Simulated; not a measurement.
# Nb3P2: one candidate structure

Where does Nb3P2 go from the start given, Mg3P2 type (Pn-3m, No. 224)?

Program: an electronic-structure code. Level of theory: DFT PBE, scalar-relativistic, plane waves, PAW. These are calculated values, not measurements.

## (1) The starting structure

The structure is cubic, space group Pn-3m (No. 224). The conventional cell has a = 5.731 Å, b = 5.731 Å, c = 5.731 Å, α = 90.00°, β = 90.00°, γ = 90.00°. Nb (site symmetry -42m) has 4 P at 2.48 Å as nearest neighbours. P (site symmetry -3m) is surrounded by 6 Nb at 2.48 Å.

Structure file:

```cif
data_structure
_symmetry_space_group_name_H-M 'Pn-3m:1'
_symmetry_Int_Tables_number 224
_cell_length_a 5.7314
_cell_length_b 5.7314
_cell_length_c 5.7314
_cell_angle_alpha 90.000
_cell_angle_beta 90.000
_cell_angle_gamma 90.000
_cell_volume 188.27
loop_
_atom_site_label
_atom_site_type_symbol
_atom_site_symmetry_multiplicity
_atom_site_Wyckoff_symbol
_atom_site_fract_x
_atom_site_fract_y
_atom_site_fract_z
_atom_site_occupancy
Nb1 Nb 6 d 0.00000 0.50000 0.50000 1
P1 P 4 b 0.25000 0.25000 0.25000 1
```

## (2) Probe: one point at the start

input.yaml

```yaml
crystal:
  lattice:
    - [5.7313958543, 0.0, 0.0]
    - [0.0, 5.7313958543, 0.0]
    - [0.0, 0.0, 5.7313958543]
  atoms:
    - { symbol: Nb, position: [0.0, 0.5, 0.5] }
    - { symbol: Nb, position: [0.0, 0.5, 0.0] }
    - { symbol: Nb, position: [0.5, 0.0, 0.5] }
    - { symbol: Nb, position: [0.0, 0.0, 0.5] }
    - { symbol: Nb, position: [0.5, 0.0, 0.0] }
    - { symbol: Nb, position: [0.5, 0.5, 0.0] }
    - { symbol: P, position: [0.25, 0.25, 0.25] }
    - { symbol: P, position: [0.25, 0.75, 0.75] }
    - { symbol: P, position: [0.75, 0.75, 0.25] }
    - { symbol: P, position: [0.75, 0.25, 0.75] }
basis:
  ecutwfc: 420
kpoints:
  mp_grid: { grid: [4, 4, 4] }
hamiltonian:
  xc: pbe
scf:
  occupations: { method: gaussian, width: 0.1 }
  lower_state_search: "off"
output:
  forces: true
  stress: true
  eigenvalues: true
```

Started as:

```sh
> dft run input.yaml --threads 1 --pin off --max-ram 2560MiB --backend cpu --events-out ev --progress --plain --runs-dir out
```

Standard output (excerpt; [...] marks lines left out):

```text
[...]
SCF converged after 7 iterations
Free energy (F): -30338.616335 eV
[...]
E sigma→0 (E₀):  -30338.596846 eV
Entropy (-TS):   -0.038979 eV (-3.898 meV/atom)
Fermi energy:    13.513390 eV
[...]
--- Forces (eV/Å), atoms counted from 1 ---
  atom   1  Nb     0.00000000     0.00000000    -0.00000000
  atom   2  Nb    -0.00000000     0.00000000    -0.00000000
  atom   3  Nb    -0.00000000    -0.00000000     0.00000000
  atom   4  Nb     0.00000000     0.00000000    -0.00000000
  atom   5  Nb    -0.00000000    -0.00000000     0.00000000
  atom   6  Nb     0.00000000    -0.00000000     0.00000000
  atom   7  P      0.00000000    -0.00000000     0.00000000
  atom   8  P      0.00000000    -0.00000000    -0.00000000
[...]
--- Stress (GPa, compression-positive) ---
        7.552702       0.000000       0.000000
        0.000000       7.552702       0.000000
        0.000000       0.000000       7.552702
  P = ⅓ Tr σ = 7.5527 GPa (75.527 kbar)
--- Band table (eV; the first three rows and the last of 10) ---
[...]
```

Run time: 8.6 s. Hardware: 1 thread of Arm Neoverse V1, shared host; peak memory 0.42 GiB.

The probe gives pressure 7.6 GPa, largest force 0.00 eV/Å, gap on this mesh none (metal). Stress or forces are large, so a loose relaxation on a coarse mesh comes first.

## (3) Rough relaxation on the coarse mesh

Edit input.yaml of step 2 so:

```diff
@@ -29 +29,6 @@
   eigenvalues: true
+relax:
+  adjacent_minimum: "off"
+  f_tol: 0.04
+  max_steps: 70
+  cell: { stress_tol: 0.4 }
```

Started as:

```sh
> dft run input.yaml --threads 1 --pin off --max-ram 2560MiB --backend cpu --events-out ev --progress --plain --runs-dir out
```

Standard output:

```text
Warning: RAYON_NUM_THREADS=1 ignored (pool sized by the plan → 1); use --threads N
Engine: dft, aarch64-unknown-linux-gnu
Pseudopotentials: kind: paw
Pseudopotential: Nb, paw, valence charge 13, recommended cutoff 420 eV (normal), Nb.paw
Pseudopotential: P, paw, valence charge 5, recommended cutoff 420 eV (normal), P.paw
Functional definition: PBE
  parameter kappa = 0.804
  parameter beta = 0.06672455060314922
  exchange = pbe_x(kappa = kappa, mu = beta*pi^2/3)
  correlation = pbe_c(beta = beta)
Crystal: 10 atoms, lattice volume = 188.270 Å³
Basis set: ecut = 420 eV, 3743 PW (Γ), exchange–correlation on 80×80×80 points (8 copies of the dense FFT grid, shifted against one another)
Bands: 59, of which v1, the nominal top of the filled ones, is band 49 counted from 1 (48 counted from 0)
Symmetry: 48 space group operations
Space group: Pn-3m (ITA 224), of the structure as read, at distance tolerance 5.7e-5 Å
k-points: 10 of 64
Non-local potential: Nb, projectors of the file, l = 0: 3, l = 1: 2, l = 2: 2, l = 3: 1
Non-local potential: P, projectors of the file, l = 0: 2, l = 1: 2, l = 2: 2
PAW form: soft (Blöchl's): semilocal exchange-correlation on the pseudo side does not see the compensation charge
PAW one-centre angular grid: Nb, 590 points (default); XC on 64 Gauss nodes
PAW one-centre angular grid: P, 110 points (default); XC on 64 Gauss nodes
Initial density: superposition of atomic densities (neutral atoms: chi_scale 0, normalization atom), corrected by the library's trained network
Initial wavefunctions: pseudopotential atomic-orbital guess
Functional: x = pbe(κ = 0.804, μ = 0.2195149727645171), c = pbe(β = 0.06672455060314922)
SCF iter   1: F=—  HF=-30338.628773 eV  |F-HF|=—  |Δ(HF+E_count)|=         —  Δρ=4.65e-3  dr2=6.46e-2  ethr=1.77e-3  ⟨swp⟩=6.4  Hψ=2323  notcnv=0
preconditioner: auto → Kerker (q_TF=auto, 2.447 Å⁻¹)  [metal: Δε(μ)=0.064 eV  Ē_g=5.297 eV  σ=0.100 eV  W_gap=0.35  n_scr=32 (ndim 8)  ℏωp=19.1 eV  f_vac=0.002  D(μ)=8.06/eV (n_scr^D=80)]
SCF iter   2: F=—  HF=-30338.619758 eV  |F-HF|=—  |Δ(HF+E_count)|=   9.02e-3  Δρ=2.56e-3  dr2=1.93e-2  ethr=6.59e-5  ⟨swp⟩=2.0  Hψ=798  notcnv=0
SCF iter   3: F=—  HF=-30338.616655 eV  |F-HF|=—  |Δ(HF+E_count)|=   3.10e-3  Δρ=6.25e-4  dr2=1.58e-3  ethr=1.97e-5  ⟨swp⟩=2.0  Hψ=810  notcnv=0
SCF iter   4: F=—  HF=-30338.616317 eV  |F-HF|=—  |Δ(HF+E_count)|=   3.38e-4  Δρ=1.93e-4  dr2=1.58e-4  ethr=1.61e-6  ⟨swp⟩=2.0  Hψ=783  notcnv=0
SCF iter   5: F=—  HF=-30338.616314 eV  |F-HF|=—  |Δ(HF+E_count)|=   2.40e-6  Δρ=6.43e-5  dr2=1.11e-5  ethr=1.61e-7  ⟨swp⟩=2.0  Hψ=811  notcnv=0
SCF iter   6: F=—  HF=-30338.616334 eV  |F-HF|=—  |Δ(HF+E_count)|=   1.96e-5  Δρ=1.65e-5  dr2=4.78e-7  ethr=1.13e-8  ⟨swp⟩=2.0  Hψ=822  notcnv=0
SCF iter   7: F=-30338.616335 eV  HF=-30338.616335 eV  |F-HF|=5.34e-8  |Δ(HF+E_count)|=   1.17e-6  Δρ=3.60e-6  dr2=2.04e-8  ethr=1.02e-10  ⟨swp⟩=11.1  Hψ=2479  notcnv=0
SCF 1 converged in 7 iterations: F = -30338.616335 eV  dr2 = 2.04e-8
relax step   1: F+E_penalty+E_count = -30338.61633531 eV  Δ(F+E_penalty+E_count) = +0.000e0 eV  max|allowed force component| = 2.515e-18 eV/Å  Δτ_max = 0.0000 Å  P = +7.553 GPa  Ω = 188.270 Å³  (7 SCF iters, dr2 threshold 1.00e-7 eV, accepted)
Crystal: 10 atoms, lattice volume = 201.876 Å³
Basis set: ecut = 420 eV, 3911 PW (Γ), exchange–correlation on 80×80×80 points (8 copies of the dense FFT grid, shifted against one another)
Initial density: handed on by an earlier stage of this run
Initial wavefunctions: those handed on with the density
iter 1 solved again at ethr=7.04e-5 eV; its pass at ethr=3.10e-3 eV (dr2=6.90e-2 eV) is discarded
SCF iter   1: F=—  HF=-30338.800255 eV  |F-HF|=—  |Δ(HF+E_count)|=         —  Δρ=4.54e-3  dr2=6.91e-2  ethr=7.04e-5  ⟨swp⟩=1.4  Hψ=2618  notcnv=0
preconditioner: auto → Kerker (q_TF=auto, 2.419 Å⁻¹)  [metal: Δε(μ)=0.077 eV  Ē_g=5.059 eV  σ=0.100 eV  W_gap=0.41  n_scr=56 (ndim 8)  ℏωp=18.5 eV  f_vac=0.005  D(μ)=7.79/eV (n_scr^D=80)]
SCF iter   2: F=—  HF=-30338.785864 eV  |F-HF|=—  |Δ(HF+E_count)|=   1.44e-2  Δρ=2.64e-3  dr2=2.43e-2  ethr=7.04e-5  ⟨swp⟩=2.1  Hψ=649  notcnv=0
SCF iter   3: F=—  HF=-30338.778776 eV  |F-HF|=—  |Δ(HF+E_count)|=   7.09e-3  Δρ=5.88e-4  dr2=1.84e-3  ethr=2.48e-5  ⟨swp⟩=2.0  Hψ=823  notcnv=0
SCF iter   4: F=—  HF=-30338.778532 eV  |F-HF|=—  |Δ(HF+E_count)|=   2.44e-4  Δρ=2.26e-4  dr2=2.17e-4  ethr=1.88e-6  ⟨swp⟩=2.0  Hψ=831  notcnv=0
SCF iter   5: F=—  HF=-30338.778720 eV  |F-HF|=—  |Δ(HF+E_count)|=   1.88e-4  Δρ=6.97e-5  dr2=1.93e-5  ethr=2.21e-7  ⟨swp⟩=2.0  Hψ=746  notcnv=0
SCF iter   6: F=—  HF=-30338.778734 eV  |F-HF|=—  |Δ(HF+E_count)|=   1.44e-5  Δρ=1.82e-5  dr2=1.10e-6  ethr=1.97e-8  ⟨swp⟩=2.0  Hψ=839  notcnv=0
SCF iter   7: F=-30338.778734 eV  HF=-30338.778734 eV  |F-HF|=6.21e-8  |Δ(HF+E_count)|=   3.33e-7  Δρ=6.06e-6  dr2=1.52e-7  ethr=1.02e-9  ⟨swp⟩=6.0  Hψ=2212  notcnv=0
SCF 2 converged in 7 iterations: F = -30338.778734 eV  dr2 = 1.52e-7
relax step   2: F+E_penalty+E_count = -30338.77873449 eV  Δ(F+E_penalty+E_count) = -1.624e-1 eV  max|allowed force component| = 5.031e-18 eV/Å  Δτ_max = 0.0000 Å  P = -3.046 GPa  Ω = 201.876 Å³  energy of the carried Pulay correction = -2.146e-3 eV  (7 SCF iters, dr2 threshold 1.00e-6 eV, accepted)
Crystal: 10 atoms, lattice volume = 197.769 Å³
Basis set: ecut = 420 eV, 3887 PW (Γ), exchange–correlation on 80×80×80 points (8 copies of the dense FFT grid, shifted against one another)
iter 1 solved again at ethr=6.03e-6 eV; its pass at ethr=3.10e-3 eV (dr2=5.91e-3 eV) is discarded
SCF iter   1: F=—  HF=-30338.823669 eV  |F-HF|=—  |Δ(HF+E_count)|=         —  Δρ=1.29e-3  dr2=5.35e-3  ethr=6.03e-6  ⟨swp⟩=2.0  Hψ=2627  notcnv=0
preconditioner: auto → Kerker (q_TF=auto, 2.427 Å⁻¹)  [metal: Δε(μ)=0.076 eV  Ē_g=5.167 eV  σ=0.100 eV  W_gap=0.41  n_scr=56 (ndim 8)  ℏωp=18.7 eV  f_vac=0.002  D(μ)=7.87/eV (n_scr^D=80)]
SCF iter   2: F=—  HF=-30338.822549 eV  |F-HF|=—  |Δ(HF+E_count)|=   1.12e-3  Δρ=7.51e-4  dr2=1.88e-3  ethr=5.46e-6  ⟨swp⟩=2.2  Hψ=662  notcnv=0
SCF iter   3: F=—  HF=-30338.822009 eV  |F-HF|=—  |Δ(HF+E_count)|=   5.40e-4  Δρ=1.61e-4  dr2=1.33e-4  ethr=1.92e-6  ⟨swp⟩=2.0  Hψ=827  notcnv=0
SCF iter   4: F=—  HF=-30338.822080 eV  |F-HF|=—  |Δ(HF+E_count)|=   7.15e-5  Δρ=5.98e-5  dr2=1.40e-5  ethr=1.36e-7  ⟨swp⟩=2.0  Hψ=834  notcnv=0
SCF iter   5: F=—  HF=-30338.822084 eV  |F-HF|=—  |Δ(HF+E_count)|=   3.55e-6  Δρ=1.82e-5  dr2=1.30e-6  ethr=1.43e-8  ⟨swp⟩=2.1  Hψ=779  notcnv=0
SCF iter   6: F=-30338.822084 eV  HF=-30338.822084 eV  |F-HF|=2.54e-9  |Δ(HF+E_count)|=   8.04e-7  Δρ=5.11e-6  dr2=8.34e-8  ethr=1.02e-9  ⟨swp⟩=5.8  Hψ=2195  notcnv=0
SCF 3 converged in 6 iterations: F = -30338.822084 eV  dr2 = 8.34e-8
relax step   3: F+E_penalty+E_count = -30338.82208443 eV  Δ(F+E_penalty+E_count) = -4.335e-2 eV  max|allowed force component| = 4.583e-18 eV/Å  Δτ_max = 0.0000 Å  P = -0.236 GPa  Ω = 197.769 Å³  energy of the carried Pulay correction = -1.514e-3 eV  (6 SCF iters, dr2 threshold 1.00e-6 eV, accepted)
Initial wavefunctions: pseudopotential atomic-orbital guess (no wavefunctions were taken with the density)
iter 1 solved again at ethr=7.83e-8 eV; its pass at ethr=3.10e-3 eV (dr2=7.67e-5 eV) is discarded
SCF iter   1: F=—  HF=-30338.823626 eV  |F-HF|=—  |Δ(HF+E_count)|=         —  Δρ=7.51e-5  dr2=1.25e-6  ethr=7.83e-8  ⟨swp⟩=4.1  Hψ=4140  notcnv=0
preconditioner: auto → Kerker (q_TF=auto, 2.427 Å⁻¹)  [metal: Δε(μ)=0.076 eV  Ē_g=5.159 eV  σ=0.100 eV  W_gap=0.41  n_scr=56 (ndim 8)  ℏωp=18.7 eV  f_vac=0.002  D(μ)=7.84/eV (n_scr^D=80)]
SCF iter   2: F=—  HF=-30338.823743 eV  |F-HF|=—  |Δ(HF+E_count)|=   1.17e-4  Δρ=3.90e-5  dr2=3.30e-7  ethr=1.27e-9  ⟨swp⟩=2.7  Hψ=1145  notcnv=0
SCF iter   3: F=—  HF=-30338.823751 eV  |F-HF|=—  |Δ(HF+E_count)|=   8.01e-6  Δρ=2.32e-6  dr2=7.67e-9  ethr=3.37e-10  ⟨swp⟩=2.0  Hψ=1068  notcnv=0
iter 4 did not close the SCF: its close was put off for the readings that it lacked (scf_convergence_deferred on its scf_iter line)
SCF iter   4: F=-30338.823751 eV  HF=-30338.823751 eV  |F-HF|=6.84e-10  |Δ(HF+E_count)|=   7.51e-9  Δρ=6.69e-7  dr2=1.66e-9  ethr=7.82e-12  ⟨swp⟩=2.0  Hψ=813  notcnv=0
iter 5 did not close the SCF: its close was put off for the readings that it lacked (scf_convergence_deferred on its scf_iter line)
SCF iter   5: F=-30338.823751 eV  HF=-30338.823751 eV  |F-HF|=1.09e-11  |Δ(HF+E_count)|=  8.33e-10  Δρ=2.11e-7  dr2=1.94e-10  ethr=1.69e-12  ⟨swp⟩=2.0  Hψ=796  notcnv=0
SCF iter   6: F=-30338.823751 eV  HF=-30338.823751 eV  |F-HF|=0.00e0  |Δ(HF+E_count)|=  5.82e-11  Δρ=6.98e-8  dr2=2.00e-11  ethr=1.00e-12  ⟨swp⟩=2.9  Hψ=1573  notcnv=0
SCF 4 converged in 6 iterations: F = -30338.823751 eV  dr2 = 2.00e-11
relax step   4: F+E_penalty+E_count = -30338.82375105 eV  Δ(F+E_penalty+E_count) = -1.667e-3 eV  max|allowed force component| = 5.117e-18 eV/Å  Δτ_max = 0.0000 Å  P = -0.230 GPa  Ω = 197.769 Å³  stress off target by 2.30e-1 GPa  SCF on the basis re-selected at this cell (its energy is not comparable with the rows above)  (6 SCF iters)
basis re-selected at this cell: Δ(F+E_penalty+E_count) = -1.667e-3 eV, ΔP = +0.006 GPa vs the last step (what re-selecting the basis moved, of the pressure what is left beyond the Pulay correction that the steps carried, after the strain that the cell walked since its last selection, with what the two solves' SCF thresholds leave and, on support functions, any second-order correction that the steps lacked; it is no measure of the basis error at this ecutwfc). This SCF's stress stands 2.30e-1 GPa from its target on what of the cell is left free (relax.cell.stress_tol is 4.00e-1 GPa) and its largest allowed force component is 5.12e-18 eV/Å (relax.f_tol is 4.00e-2 eV/Å): within both
SCF converged after 6 iterations
Free energy (F): -30338.823751 eV
Harris-Foulkes:  -30338.823751 eV  (|F-HF|=0.00e0)
Internal energy: -30338.784575 eV  (E = F + TS)
E sigma→0 (E₀):  -30338.804163 eV
Entropy (-TS):   -0.039176 eV (-3.918 meV/atom)
Fermi energy:    12.731864 eV
--- Per-component energies (eV) ---
  E_band       = -756.104035
  E_kinetic    = 2655.731779
  E_local      = -6393.107558  (includes V_loc(G=0)·N_el)
  E_nonlocal   = 856.307050
  E_hartree    = 2161.237289
  E_xc         = -1300.078641
  E_vxc        = -1521.998341  (∫ρ·V_xc dr)
  E_paw        = -20718.813586  (= ΣΔE_a)
  E_vpaw       = -675.511435  (= ΣTr[D̂ρ^β])
  E_aug_tail   = 0.000057  (compensation charges beyond the density's cutoff)
  E_ewald      = -7600.060966
  E_smearing   = -0.039176  (= −TS)
  E_closure    = 0.000000  (closes the sum)
  Σ components = -30338.823751   (vs F -30338.823751, Δ=0.00e0)
--- Forces (eV/Å), atoms counted from 1 ---
  atom   1  Nb     0.00000000     0.00000000     0.00000000
  atom   2  Nb    -0.00000000    -0.00000000    -0.00000000
  atom   3  Nb     0.00000000     0.00000000     0.00000000
  atom   4  Nb     0.00000000    -0.00000000    -0.00000000
  atom   5  Nb     0.00000000    -0.00000000    -0.00000000
  atom   6  Nb    -0.00000000     0.00000000     0.00000000
  atom   7  P      0.00000000     0.00000000     0.00000000
  atom   8  P     -0.00000000     0.00000000    -0.00000000
  atom   9  P      0.00000000     0.00000000     0.00000000
  atom  10  P      0.00000000    -0.00000000     0.00000000
  max |Σ_I F_I| component: 5.78e-19 eV/Å
--- Stress (GPa, compression-positive) ---
       -0.229999      -0.000000      -0.000000
       -0.000000      -0.229999       0.000000
       -0.000000       0.000000      -0.229999
  P = ⅓ Tr σ = -0.2300 GPa (-2.300 kbar)
--- Band table (eV; the first three rows and the last of 10) ---
  k-point 0: bands = ["-42.5238", "-42.4774", "-42.4774", "-42.3904", "-42.3904", "-42.3491", "-18.9942", "-18.9942", "-18.9942", "-18.9581", "-18.9581", "-18.9581", "-18.6158", "-18.6158", "-18.6158", "-18.5902", "-18.5902", "-18.5902", "-18.1517", "-18.1517", "-18.1517", "-18.1479", "-18.1479", "-18.1479", "0.8447", "1.9718", "1.9718", "1.9718", "6.8022", "6.8022", "7.6362", "7.6534", "7.6534", "7.6534", "9.4729", "9.4729", "9.4729", "9.7340", "9.7340", "10.3868", "10.4524", "10.4524", "10.4524", "10.5096", "10.5096", "10.5096", "10.8132", "13.0631", "13.0631", "13.2286", "13.2286", "13.2286", "13.6398", "13.6398", "14.0970", "14.3357", "14.3357", "14.3357", "14.5935"]
  k-point 1: bands = ["-42.5153", "-42.4824", "-42.4648", "-42.4033", "-42.3862", "-42.3571", "-18.9883", "-18.9883", "-18.9588", "-18.9588", "-18.8859", "-18.8453", "-18.6211", "-18.6163", "-18.6163", "-18.5939", "-18.5939", "-18.5839", "-18.2755", "-18.2688", "-18.1528", "-18.1528", "-18.1485", "-18.1485", "1.0152", "1.8153", "1.9801", "1.9801", "6.8260", "7.1660", "7.4115", "7.8544", "7.8697", "7.8697", "8.9001", "9.1453", "9.1453", "9.5955", "10.1363", "10.1555", "10.2432", "10.2432", "10.4876", "10.6076", "10.8530", "10.8530", "11.4116", "12.8668", "13.1483", "13.3083", "13.3083", "13.3294", "13.4806", "13.8951", "13.9563", "13.9887", "13.9887", "14.4267", "14.4267"]
  k-point 2: bands = ["-42.4970", "-42.4970", "-42.4342", "-42.4342", "-42.3736", "-42.3736", "-18.9812", "-18.9812", "-18.9607", "-18.9607", "-18.6712", "-18.6712", "-18.6164", "-18.6164", "-18.5980", "-18.5980", "-18.5658", "-18.5658", "-18.5144", "-18.5144", "-18.1539", "-18.1539", "-18.1492", "-18.1492", "1.4214", "1.4214", "1.9884", "1.9884", "7.0149", "7.0149", "8.0217", "8.0217", "8.3247", "8.3247", "8.5612", "8.5612", "8.5969", "8.5969", "10.1636", "10.1636", "10.5052", "10.5052", "10.6111", "10.6111", "11.0622", "11.0622", "12.4837", "12.4837", "13.0642", "13.0642", "13.3985", "13.3985", "13.6107", "13.6107", "13.7317", "13.7317", "13.8443", "13.8443", "14.2418"]
  k-point 9: bands = ["-42.4353", "-42.4353", "-42.4353", "-42.4351", "-42.4351", "-42.4351", "-18.6683", "-18.6242", "-18.6035", "-18.6035", "-18.5974", "-18.5974", "-18.5974", "-18.5873", "-18.5873", "-18.5728", "-18.5728", "-18.5728", "-18.5635", "-18.5635", "-18.5635", "-18.5469", "-18.5469", "-18.5469", "1.7545", "1.7545", "1.7545", "1.7983", "7.6395", "7.6395", "7.6395", "8.3032", "8.3032", "8.3032", "8.4985", "8.5434", "8.5434", "9.4562", "9.4562", "9.4562", "11.6233", "11.6233", "11.6233", "12.0326", "12.0326", "12.0326", "12.1513", "12.1513", "12.3978", "12.8032", "12.8032", "12.8032", "12.9871", "12.9871", "12.9871", "12.9917", "12.9917", "12.9917", "13.4197"]
--- Relaxed structure (3 steps of the walk, 3 accepted, 1 SCFs on fresh bases) ---
  F+E_penalty+E_count = -30338.82375105 eV   max|allowed force component| = 5.117e-18 eV/Å   (the final SCF, on the basis selected at the relaxed cell)
  cell:  # Å, volume = 197.7685 Å³
    - [5.826204584475486, 1.0271626370065257e-33, 5.135813185032629e-34]
    - [-2.567906592516314e-34, 5.826204584475486, -2.5679065925163143e-34]
    - [1.79753461476142e-33, -2.5679065925163143e-34, 5.826204584475486]
  atoms:
    - { symbol: Nb, position: [4.793831621082362e-34, 0.5, 0.5] }
    - { symbol: Nb, position: [2.7688913819168434e-34, 0.5, -4.044104935730133e-34] }
    - { symbol: Nb, position: [0.5, -8.430323262342614e-35, 0.5] }
    - { symbol: Nb, position: [-3.779042533637114e-35, -1.0110481109878394e-34, 0.5] }
    - { symbol: Nb, position: [0.5, -9.970467955917077e-35, 5.0287474409630795e-34] }
    - { symbol: Nb, position: [0.5, 0.5, 1.0028442152479186e-35] }
    - { symbol: P, position: [0.25, 0.25, 0.25] }
    - { symbol: P, position: [0.25, 0.75, 0.75] }
    - { symbol: P, position: [0.75, 0.75, 0.25] }
    - { symbol: P, position: [0.75, 0.25, 0.75] }
```

Run time: 37 s. Hardware: 1 thread of Arm Neoverse V1, shared host; peak memory 0.44 GiB.

The steps of the relaxation:

| step | E - E(step 1) (eV/cell) | largest force component (eV/Å) | pressure (GPa) | volume (Å³) |
| --- | --- | --- | --- | --- |
| 1 | 0.0000 | 0.0000 | 7.55 | 188.27 |
| 2 | -0.1624 | 0.0000 | -3.05 | 201.88 |
| 3 | -0.2057 | 0.0000 | -0.24 | 197.77 |
| 4 | -0.2074 | 0.0000 | -0.23 | 197.77 |

Step 1 is the start. Step 4 repeats the geometry before it on a plane-wave basis chosen anew for that cell, so its energy need not be comparable with the rows above.

|  | before | after | change |
| --- | --- | --- | --- |
| a (Å) | 5.731 | 5.826 | +1.7 % |
| b (Å) | 5.731 | 5.826 | +1.7 % |
| c (Å) | 5.731 | 5.826 | +1.7 % |
| volume (Å³/atom) | 18.83 | 19.78 | +5.0 % |
| shortest distance (Å) | 2.482 | 2.523 | +1.7 % |
| space group (0.01 Å) | Pn-3m | Pn-3m | same |

Forces and stress were held to the start's 48 operations: a distortion of lower symmetry was not tested.

[end of part 1 of 2]
